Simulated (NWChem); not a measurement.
```
        SMILES  formula  geometry optimised at
-  -----------  -------  ---------------------
A      O=S(F)F     SOF2          PBE0/def2-SVP
B    Cl/C=C/Cl  C2H2Cl2          PBE0/def2-SVP
C         BrCl     BrCl          PBE0/def2-SVP
D  C(Br)(Cl)Br  CHBr2Cl          PBE0/def2-SVP
```

### Question
Rank by dipole moment, lowest first, as NWChem gives it at CAM-B3LYP/def2-TZVPD.

### Answer
B (0.00 D), C (0.51 D), D (0.96 D), A (1.78 D)
